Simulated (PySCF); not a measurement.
**C₄H₃ClO₂S₂: NMR shifts and electronic excitations in gas and solvents**

Aim: compute the NMR shifts and electronic excitations of C₄H₃ClO₂S₂ (`O=S(=O)(Cl)c1cccs1`), and see what a dielectric continuum does where one was used.

The runs use PySCF 2.14.0, with density-fitted response routines of our own; the level of theory stands in each step. All values are computed, except where a source is named. Atoms count from 0, in the outputs and in this text.

**1. The starting structure**

12 atoms, charge 0, multiplicity 1; geometry from: GFN2-xTB.

Bonds of the start (Å): O0–S1 1.42, S1–O2 1.42, S1–Cl3 2.04, S1–C4 1.75, C4–C5 1.36, C5–C6 1.41, C6–C7 1.36, C7–S8 1.72, S8–C4 1.71, C5–H9 1.07, C6–H10 1.07, C7–H11 1.07.

**2. Relaxing the molecule at PBE0-D3(BJ)/def2-SVP**

Job settings and geometry (Å):

```
{"job": {"xc": "PBE0", "basis": "def2-SVP", "d3": "d3bj", "grid": 1, "kind": "geom"}, "charge": 0, "multiplicity": 1}
O     -2.379530    -0.022009     1.856509
S     -2.073451    -0.157208     0.471924
O     -2.608050    -1.244946    -0.276364
Cl    -2.706996     1.551032    -0.441579
C     -0.346968    -0.041381     0.227363
C      0.383980    -0.530299    -0.810895
C      1.748578    -0.204913    -0.674297
C      1.998251     0.522621     0.450609
S      0.581165     0.825859     1.372662
H     -0.045753    -1.098433    -1.614502
H      2.506178    -0.497559    -1.377611
H      2.943792     0.896549     0.790156
```

The run is started by

```bash
OMP_NUM_THREADS=1 python probes_run.py task.json out
```

One launch serves the whole session: the jobs run in the order shown.

Standard output:

```text
step   0  E = -1559.80371372  max force = 0.030178
step   1  E = -1559.80714030  max force = 0.006425
step   2  E = -1559.80743604  max force = 0.003927
step   3  E = -1559.80748753  max force = 0.002136
step   4  E = -1559.80750271  max force = 0.001618
step   5  E = -1559.80753554  max force = 0.000613
step   6  E = -1559.80753918  max force = 0.000468
step   7  E = -1559.80754184  max force = 0.000152
optimisation converged
```

It took 96 s on 1 thread of Arm Neoverse V1, shared host; peak memory 0.63 GiB.

Along the way:

| step | energy from step 0 (eV) | largest force component (eV/Å) |
| --- | --- | --- |
| 0 | 0.0000 | 1.5518 |
| 1 | -0.0932 | 0.3304 |
| 2 | -0.1013 | 0.2019 |
| 3 | -0.1027 | 0.1098 |
| 4 | -0.1031 | 0.0832 |
| 5 | -0.1040 | 0.0315 |
| 6 | -0.1041 | 0.0241 |
| 7 | -0.1042 | 0.0078 |

Distances of close pairs at the start and the end, largest changes first:

| bond | before (Å) | after (Å) | change (Å) |
| --- | --- | --- | --- |
| S1–Cl3 | 2.038 | 2.094 | +0.056 |
| S1–O2 | 1.424 | 1.445 | +0.021 |
| O0–S1 | 1.424 | 1.445 | +0.021 |
| C7–H11 | 1.072 | 1.090 | +0.018 |
| C5–H9 | 1.074 | 1.090 | +0.016 |
| C6–H10 | 1.074 | 1.090 | +0.016 |
| C4–C5 | 1.361 | 1.375 | +0.014 |
| C6–C7 | 1.363 | 1.375 | +0.012 |

The next job starts from the end point, and lists it.

| at the end point | value |
| --- | --- |
| point group (found at 0.08 Å tolerance) | C1 |
| rotational constants (GHz, main isotopes) | 1.891, 0.751, 0.722 |
| dipole moment (D) | 5.11 |

**3. NMR shieldings: PBE0/pcSseg-1 in benzene**

Job settings and geometry (Å):

```
{"job": {"kind": "nmr", "xc": "PBE0", "basis": "pcSseg-1", "solvent": "benzene", "pop": true}, "charge": 0, "multiplicity": 1}
O     -5.914280     1.295542     1.108404
S     -5.612925     1.144788    -0.296949
O     -6.114736     0.056271    -1.104621
Cl    -6.259125     2.908587    -1.223183
C     -3.890845     1.264752    -0.518476
C     -3.180230     0.735401    -1.569288
C     -1.801469     1.039425    -1.459610
C     -1.519775     1.792321    -0.344232
S     -2.908743     2.137113     0.591949
H     -3.646318     0.154335    -2.365472
H     -1.042942     0.711616    -2.170900
H     -0.546193     2.153306    -0.012598
```

Method: GIAO PBE0/pcSseg-1 NMR shielding, non-relativistic, IEF-PCM benzene.

Standard output:

```text
coarse grid: 13248 points
cycle   1  E = -1560.0082410837  dE =  2.337e+00  |g| = 1.149e+00  |ddm| = 3.991e+00
cycle   2  E = -1559.2305001067  dE =  7.777e-01  |g| = 2.339e+00  |ddm| = 3.128e+00
cycle   3  E = -1560.2484764646  dE = -1.018e+00  |g| = 1.885e-01  |ddm| = 2.373e+00
cycle   4  E = -1560.2547226013  dE = -6.246e-03  |g| = 1.106e-01  |ddm| = 3.092e-01
cycle   5  E = -1560.2574934327  dE = -2.771e-03  |g| = 2.953e-02  |ddm| = 1.138e-01
cycle   6  E = -1560.2577007967  dE = -2.074e-04  |g| = 7.833e-03  |ddm| = 3.597e-02
cycle   7  E = -1560.2577150589  dE = -1.426e-05  |g| = 2.378e-03  |ddm| = 1.041e-02
cycle   8  E = -1560.2577161112  dE = -1.052e-06  |g| = 9.224e-04  |ddm| = 2.902e-03
final grid: 118608 points
cycle   9  E = -1560.3354663131  dE = -1.852e-05  |g| = 1.172e-02  |ddm| = 3.102e-02
cycle  10  E = -1560.3354176922  dE =  4.862e-05  |g| = 1.868e-02  |ddm| = 2.916e-02
cycle  11  E = -1560.3354949632  dE = -7.727e-05  |g| = 1.845e-03  |ddm| = 1.953e-02
cycle  12  E = -1560.3354955220  dE = -5.588e-07  |g| = 5.189e-04  |ddm| = 1.799e-03
cycle  13  E = -1560.3354955817  dE = -5.971e-08  |g| = 1.806e-04  |ddm| = 6.821e-04
cycle  14  E = -1560.3354955893  dE = -7.578e-09  |g| = 4.710e-05  |ddm| = 1.912e-04
cycle  15  E = -1560.3354955898  dE = -5.075e-10  |g| = 1.359e-05  |ddm| = 5.513e-05
converged SCF energy = -1560.3354955898

GIAO shielding tensors (ppm)
atom      isotropic    diamagn.    paramagn.     s11        s22        s33       span
  0 O        6.858     396.102    -389.243    -81.463     14.387     87.651    169.114
  1 S      166.291    1043.205    -876.915    -25.516    125.998    398.390    423.906
  2 O       14.374     396.083    -381.710    -76.458     15.751    103.829    180.287
  3 Cl     201.755    1138.881    -937.126   -209.187   -162.127    976.578   1185.765
  4 C       29.406     284.444    -255.038    -21.211     23.412     86.017    107.228
  5 C       44.387     256.921    -212.534    -27.568      8.991    151.737    179.305
  6 C       51.819     252.038    -200.219    -26.796     33.070    149.182    175.979
  7 C       38.685     254.919    -216.234    -58.712     34.696    140.071    198.784
  8 S      258.682    1059.768    -801.086    118.034    247.609    410.403    292.369
  9 H       23.319      34.200     -10.881     19.834     22.928     27.195      7.362
 10 H       23.912      32.912      -9.000     20.393     24.348     26.994      6.601
 11 H       23.431      32.032      -8.601     20.383     23.622     26.288      5.905
```

It took 28 s on 1 thread of Arm Neoverse V1, shared host; peak memory 1.2 GiB.

Shifts follow as δ = σ(reference) − σ, with reference shieldings (ppm) from runs at the same level and on the same kind of geometry: ¹H TMS 31.25, ¹³C TMS 184.9, ¹⁷O H2O 338.8, ³³S CS2 496. The references are single molecules in the same continuum, so shifts against H2O, NH3, PH3, H3PO4 or CFCl3 are not on the usual liquid scales and can be off by tens of ppm. Atoms listed in one row are averaged.

| atoms | environment | σ (ppm) | δ (ppm) |
| --- | --- | --- | --- |
| C4 | aromatic carbon bearing sulfur | 29.4 | 155.5 |
| C7 | aromatic CH next to the ring sulfur | 38.7 | 146.2 |
| C5 | aromatic CH | 44.4 | 140.5 |
| C6 | aromatic CH | 51.8 | 133.1 |
| H9 | hydrogen on an aromatic CH | 23.32 | 7.94 |
| H11 | hydrogen on an aromatic CH next to the ring sulfur | 23.43 | 7.82 |
| H10 | hydrogen on an aromatic CH | 23.91 | 7.34 |
| O0, O2 | S=O oxygen | 10.6 | 328.2 |
| S1 | sulfonyl sulfur | 166 | 329 |
| S8 | aromatic ring sulfur | 259 | 237 |
| Cl3 | chlorine bonded to S | 202 | – |

Charges from the same density, by scheme (e):

| atoms | Mulliken | IAO | Hirshfeld | ESP fit |
| --- | --- | --- | --- | --- |
| O0, O2 | -0.48 | -0.82 | -0.28 | -0.38 |
| S1 | 1.11 | 1.97 | 0.51 | 0.77 |
| Cl3 | -0.15 | -0.29 | -0.10 | -0.14 |
| C4 | -0.62 | -0.45 | -0.08 | -0.16 |
| C5 | 0.07 | -0.13 | -0.04 | 0.02 |
| C6 | -0.05 | -0.17 | -0.05 | -0.32 |
| C7 | -0.26 | -0.29 | -0.05 | -0.16 |
| S8 | 0.41 | 0.42 | 0.16 | 0.12 |

Mayer bond orders: O0–S1 1.75, S1–O2 1.76, S1–Cl3 0.86, S1–C4 0.90, C4–C5 1.44, C5–C6 1.30, C6–C7 1.54, C7–S8 1.20, S8–C4 1.11.

Ring of atoms C4, C5, C6, C7, S8: NICS(0) -13.1, NICS(1) -11.5, NICS(1)zz -25.9 ppm (means of both faces).

**4. Nuclear shieldings: PBE0/pcSseg-1 in chloroform**

Same as in step 3 but for these lines:

```diff
@@ -1,2 +1,2 @@
-{"job": {"kind": "nmr", "xc": "PBE0", "basis": "pcSseg-1", "solvent": "benzene", "pop": true}, "charge": 0, "multiplicity": 1}
+{"job": {"kind": "nmr", "xc": "PBE0", "basis": "pcSseg-1", "solvent": "chloroform", "pop": false}, "charge": 0, "multiplicity": 1}
 O     -5.914280     1.295542     1.108404
```

Level: GIAO PBE0/pcSseg-1 NMR shielding, non-relativistic, IEF-PCM chloroform.

Standard output:

```text
coarse grid: 13248 points
cycle   1  E = -1560.0135835726  dE =  2.332e+00  |g| = 1.144e+00  |ddm| = 3.990e+00
cycle   2  E = -1559.2782902080  dE =  7.353e-01  |g| = 2.288e+00  |ddm| = 3.032e+00
cycle   3  E = -1560.2525387776  dE = -9.742e-01  |g| = 1.772e-01  |ddm| = 2.271e+00
cycle   4  E = -1560.2579499244  dE = -5.411e-03  |g| = 1.048e-01  |ddm| = 2.826e-01
cycle   5  E = -1560.2604592377  dE = -2.509e-03  |g| = 2.638e-02  |ddm| = 1.054e-01
cycle   6  E = -1560.2606234662  dE = -1.642e-04  |g| = 6.952e-03  |ddm| = 3.163e-02
cycle   7  E = -1560.2606346947  dE = -1.123e-05  |g| = 2.165e-03  |ddm| = 9.153e-03
cycle   8  E = -1560.2606355957  dE = -9.010e-07  |g| = 7.581e-04  |ddm| = 2.496e-03
final grid: 118608 points
cycle   9  E = -1560.3383758430  dE = -1.859e-05  |g| = 1.168e-02  |ddm| = 3.111e-02
cycle  10  E = -1560.3383308428  dE =  4.500e-05  |g| = 1.828e-02  |ddm| = 2.851e-02
cycle  11  E = -1560.3384045406  dE = -7.370e-05  |g| = 1.796e-03  |ddm| = 1.861e-02
cycle  12  E = -1560.3384050673  dE = -5.267e-07  |g| = 5.006e-04  |ddm| = 1.766e-03
cycle  13  E = -1560.3384051228  dE = -5.550e-08  |g| = 1.693e-04  |ddm| = 6.307e-04
cycle  14  E = -1560.3384051294  dE = -6.634e-09  |g| = 4.297e-05  |ddm| = 1.716e-04
cycle  15  E = -1560.3384051298  dE = -4.138e-10  |g| = 1.303e-05  |ddm| = 5.068e-05
converged SCF energy = -1560.3384051298

GIAO shielding tensors (ppm)
atom      isotropic    diamagn.    paramagn.     s11        s22        s33       span
  0 O       10.573     396.425    -385.853    -77.100     17.964     90.854    167.954
  1 S      164.648    1043.426    -878.778    -22.514    125.737    390.721    413.235
  2 O       17.613     396.352    -378.739    -72.885     19.239    106.485    179.370
  3 Cl     204.545    1138.888    -934.343   -204.918   -160.334    978.888   1183.806
  4 C       30.016     284.764    -254.748    -20.059     24.530     85.579    105.638
  5 C       43.617     256.671    -213.054    -28.179      7.257    151.773    179.952
  6 C       51.313     251.833    -200.520    -27.156     31.816    149.279    176.435
  7 C       37.418     254.647    -217.228    -59.781     32.199    139.838    199.619
  8 S      259.261    1059.756    -800.495    118.592    250.807    408.382    289.790
  9 H       23.242      34.212     -10.970     19.737     22.822     27.165      7.428
 10 H       23.805      32.749      -8.944     20.256     24.269     26.892      6.636
 11 H       23.274      31.781      -8.507     20.187     23.463     26.173      5.987
```

Wall time 26 s (1 thread of Arm Neoverse V1, shared host); peak memory 1.2 GiB.

Key values: δ C4 155.1, C7 147.7, C5 141.5, C6 133.9, H9 8.01, H11 7.97 ppm.

**5. Nuclear shieldings: PBE0/pcSseg-1 in cyclohexane**

Same as in step 4 but for these lines:

```diff
@@ -1,2 +1,2 @@
-{"job": {"kind": "nmr", "xc": "PBE0", "basis": "pcSseg-1", "solvent": "chloroform", "pop": false}, "charge": 0, "multiplicity": 1}
+{"job": {"kind": "nmr", "xc": "PBE0", "basis": "pcSseg-1", "solvent": "cyclohexane", "pop": false}, "charge": 0, "multiplicity": 1}
 O     -5.914280     1.295542     1.108404
```

With the program's defaults for keys left out, this is: GIAO PBE0/pcSseg-1 NMR shielding, non-relativistic, IEF-PCM cyclohexane.

Standard output:

```text
coarse grid: 13248 points
cycle   1  E = -1560.0070751256  dE =  2.338e+00  |g| = 1.150e+00  |ddm| = 3.991e+00
cycle   2  E = -1559.2198436257  dE =  7.872e-01  |g| = 2.351e+00  |ddm| = 3.150e+00
cycle   3  E = -1560.2475888810  dE = -1.028e+00  |g| = 1.910e-01  |ddm| = 2.395e+00
cycle   4  E = -1560.2540367097  dE = -6.448e-03  |g| = 1.118e-01  |ddm| = 3.154e-01
cycle   5  E = -1560.2568654371  dE = -2.829e-03  |g| = 3.025e-02  |ddm| = 1.156e-01
cycle   6  E = -1560.2570830697  dE = -2.176e-04  |g| = 8.057e-03  |ddm| = 3.697e-02
cycle   7  E = -1560.2570981488  dE = -1.508e-05  |g| = 2.429e-03  |ddm| = 1.072e-02
cycle   8  E = -1560.2570992360  dE = -1.087e-06  |g| = 9.654e-04  |ddm| = 3.004e-03
final grid: 118608 points
cycle   9  E = -1560.3348515011  dE = -1.850e-05  |g| = 1.173e-02  |ddm| = 3.100e-02
cycle  10  E = -1560.3348020797  dE =  4.942e-05  |g| = 1.877e-02  |ddm| = 2.930e-02
cycle  11  E = -1560.3348801444  dE = -7.806e-05  |g| = 1.859e-03  |ddm| = 1.973e-02
cycle  12  E = -1560.3348807131  dE = -5.687e-07  |g| = 5.218e-04  |ddm| = 1.809e-03
cycle  13  E = -1560.3348807735  dE = -6.037e-08  |g| = 1.828e-04  |ddm| = 6.926e-04
cycle  14  E = -1560.3348807812  dE = -7.757e-09  |g| = 4.824e-05  |ddm| = 1.956e-04
cycle  15  E = -1560.3348807817  dE = -5.275e-10  |g| = 1.380e-05  |ddm| = 5.621e-05
converged SCF energy = -1560.3348807817

GIAO shielding tensors (ppm)
atom      isotropic    diamagn.    paramagn.     s11        s22        s33       span
  0 O        6.078     396.034    -389.956    -82.376     13.650     86.960    169.336
  1 S      166.647    1043.157    -876.511    -26.153    126.055    400.038    426.191
  2 O       13.672     396.026    -382.354    -77.229     15.002    103.242    180.471
  3 Cl     201.095    1138.879    -937.784   -210.197   -162.582    976.065   1186.262
  4 C       29.275     284.377    -255.102    -21.460     23.174     86.110    107.570
  5 C       44.547     256.973    -212.426    -27.441      9.356    151.727    179.168
  6 C       51.923     252.080    -200.157    -26.724     33.332    149.161    175.884
  7 C       38.951     254.974    -216.022    -58.480     35.218    140.116    198.596
  8 S      258.600    1059.771    -801.172    117.963    246.999    410.838    292.875
  9 H       23.335      34.198     -10.863     19.854     22.950     27.202      7.347
 10 H       23.934      32.945      -9.012     20.422     24.364     27.015      6.593
 11 H       23.464      32.083      -8.620     20.424     23.655     26.312      5.888
```

Run time: 26 s. Hardware: 1 thread of Arm Neoverse V1, shared host; peak memory 1.2 GiB.

Key values: δ C4 155.5, C7 145.9, C5 140.3, C6 132.9, H9 7.92, H11 7.79 ppm.

**6. Nuclear shieldings: WP04/pcSseg-1 in chloroform**

Same as in step 5 but for these lines:

```diff
@@ -1,2 +1,2 @@
-{"job": {"kind": "nmr", "xc": "PBE0", "basis": "pcSseg-1", "solvent": "cyclohexane", "pop": false}, "charge": 0, "multiplicity": 1}
+{"job": {"kind": "nmr", "xc": "WP04", "basis": "pcSseg-1", "solvent": "chloroform", "pop": false}, "charge": 0, "multiplicity": 1}
 O     -5.914280     1.295542     1.108404
```

Method: GIAO WP04/pcSseg-1 NMR shielding, non-relativistic, IEF-PCM chloroform.

Standard output:

```text
coarse grid: 13248 points
cycle   1  E = -1578.9276016501  dE =  2.256e+00  |g| = 1.550e+00  |ddm| = 4.021e+00
cycle   2  E = -1577.1026787744  dE =  1.825e+00  |g| = 3.372e+00  |ddm| = 4.316e+00
cycle   3  E = -1579.3125311868  dE = -2.210e+00  |g| = 4.162e-01  |ddm| = 3.637e+00
cycle   4  E = -1579.3419415450  dE = -2.941e-02  |g| = 2.442e-01  |ddm| = 6.404e-01
cycle   5  E = -1579.3549369603  dE = -1.300e-02  |g| = 8.531e-02  |ddm| = 2.627e-01
cycle   6  E = -1579.3565285678  dE = -1.592e-03  |g| = 2.829e-02  |ddm| = 9.605e-02
cycle   7  E = -1579.3567195335  dE = -1.910e-04  |g| = 6.974e-03  |ddm| = 3.267e-02
cycle   8  E = -1579.3567293097  dE = -9.776e-06  |g| = 2.760e-03  |ddm| = 7.910e-03
final grid: 118608 points
cycle   9  E = -1579.4595839162  dE = -2.551e-05  |g| = 9.973e-03  |ddm| = 3.229e-02
cycle  10  E = -1579.4595199594  dE =  6.396e-05  |g| = 2.071e-02  |ddm| = 2.491e-02
cycle  11  E = -1579.4596022080  dE = -8.225e-05  |g| = 2.190e-03  |ddm| = 1.756e-02
cycle  12  E = -1579.4596031294  dE = -9.214e-07  |g| = 6.155e-04  |ddm| = 2.197e-03
cycle  13  E = -1579.4596032093  dE = -7.986e-08  |g| = 2.601e-04  |ddm| = 7.883e-04
cycle  14  E = -1579.4596032232  dE = -1.387e-08  |g| = 5.472e-05  |ddm| = 2.512e-04
cycle  15  E = -1579.4596032237  dE = -5.421e-10  |g| = 2.356e-05  |ddm| = 7.087e-05
converged SCF energy = -1579.4596032237

GIAO shielding tensors (ppm)
atom      isotropic    diamagn.    paramagn.     s11        s22        s33       span
  0 O       -0.468     398.308    -398.776    -93.083      3.819     87.860    180.943
  1 S      129.353    1047.075    -917.722    -56.723     94.974    349.807    406.530
  2 O        5.540     397.713    -392.173    -90.583      4.811    102.393    192.977
  3 Cl     119.404    1141.850   -1022.446   -341.653   -293.358    993.223   1334.876
  4 C       13.287     284.970    -271.682    -35.590      4.221     71.232    106.822
  5 C       31.441     257.406    -225.965    -41.110     -4.479    139.913    181.023
  6 C       39.304     254.566    -215.262    -40.212     20.725    137.398    177.610
  7 C       22.615     257.317    -234.702    -77.189     18.301    126.733    203.922
  8 S      209.337    1063.709    -854.372     65.285    208.157    354.569    289.285
  9 H       23.792      34.473     -10.681     20.518     23.174     27.685      7.168
 10 H       24.380      34.423     -10.043     21.118     24.963     27.060      5.942
 11 H       23.762      33.493      -9.731     20.991     23.834     26.461      5.470
```

Wall time 25 s (1 thread of Arm Neoverse V1, shared host); peak memory 1.2 GiB.

In short: δ C4 159.8, C7 150.5, C5 141.7, C6 133.8, H11 7.79, H9 7.76 ppm.

**7. NMR shieldings: wB97X-D/pcSseg-1 in chloroform**

Same as in step 6 but for these lines:

```diff
@@ -1,2 +1,2 @@
-{"job": {"kind": "nmr", "xc": "WP04", "basis": "pcSseg-1", "solvent": "chloroform", "pop": false}, "charge": 0, "multiplicity": 1}
+{"job": {"kind": "nmr", "xc": "wB97X-D", "basis": "pcSseg-1", "solvent": "chloroform", "pop": false}, "charge": 0, "multiplicity": 1}
 O     -5.914280     1.295542     1.108404
```

Level: GIAO wB97X-D/pcSseg-1 NMR shielding, non-relativistic, IEF-PCM chloroform.

Standard output:

```text
coarse grid: 13248 points
cycle   1  E = -1560.5956303912  dE =  2.616e+00  |g| = 1.231e+00  |ddm| = 3.875e+00
cycle   2  E = -1560.2726554988  dE =  3.230e-01  |g| = 1.882e+00  |ddm| = 2.516e+00
cycle   3  E = -1560.8936071608  dE = -6.210e-01  |g| = 9.706e-02  |ddm| = 1.537e+00
cycle   4  E = -1560.8953213933  dE = -1.714e-03  |g| = 5.840e-02  |ddm| = 1.535e-01
cycle   5  E = -1560.8960971054  dE = -7.757e-04  |g| = 9.283e-03  |ddm| = 6.135e-02
cycle   6  E = -1560.8961220990  dE = -2.499e-05  |g| = 5.411e-03  |ddm| = 1.831e-02
cycle   7  E = -1560.8961299839  dE = -7.885e-06  |g| = 1.153e-03  |ddm| = 7.231e-03
final grid: 118608 points
cycle   8  E = -1560.9799758955  dE = -1.592e-04  |g| = 6.513e-03  |ddm| = 4.134e-02
cycle   9  E = -1560.9799793448  dE = -3.449e-06  |g| = 5.674e-03  |ddm| = 1.304e-02
cycle  10  E = -1560.9799856738  dE = -6.329e-06  |g| = 1.089e-03  |ddm| = 5.703e-03
cycle  11  E = -1560.9799858694  dE = -1.956e-07  |g| = 6.163e-04  |ddm| = 1.360e-03
cycle  12  E = -1560.9799859494  dE = -8.003e-08  |g| = 1.206e-04  |ddm| = 6.543e-04
cycle  13  E = -1560.9799859560  dE = -6.573e-09  |g| = 5.486e-05  |ddm| = 2.852e-04
cycle  14  E = -1560.9799859572  dE = -1.248e-09  |g| = 2.194e-05  |ddm| = 1.040e-04
cycle  15  E = -1560.9799859575  dE = -2.756e-10  |g| = 1.358e-05  |ddm| = 5.960e-05
converged SCF energy = -1560.9799859575

GIAO shielding tensors (ppm)
atom      isotropic    diamagn.    paramagn.     s11        s22        s33       span
  0 O       15.549     396.852    -381.303    -72.684     23.630     95.700    168.384
  1 S      159.106    1043.658    -884.552    -29.137    119.589    386.866    416.003
  2 O       22.556     396.634    -374.078    -68.635     25.834    110.470    179.104
  3 Cl     198.024    1138.890    -940.867   -222.509   -174.551    991.132   1213.641
  4 C       28.631     285.073    -256.443    -24.282     24.301     85.872    110.154
  5 C       41.430     257.678    -216.248    -33.851      5.836    152.305    186.157
  6 C       50.908     252.578    -201.670    -29.875     32.716    149.883    179.758
  7 C       34.767     255.450    -220.683    -65.980     29.489    140.792    206.773
  8 S      254.956    1060.288    -805.333    109.216    256.530    399.122    289.906
  9 H       23.318      34.265     -10.947     19.859     22.770     27.324      7.466
 10 H       23.949      33.121      -9.172     20.405     24.382     27.061      6.656
 11 H       23.326      32.141      -8.815     20.331     23.479     26.167      5.836
```

It took 35 s on 1 thread of Arm Neoverse V1, shared host; peak memory 1.2 GiB.

This run: δ C4 156.6, C7 150.5, C5 143.8, C6 134.4, H9 8.04, H11 8.04 ppm.

(Part 1 of 2 ends here.)
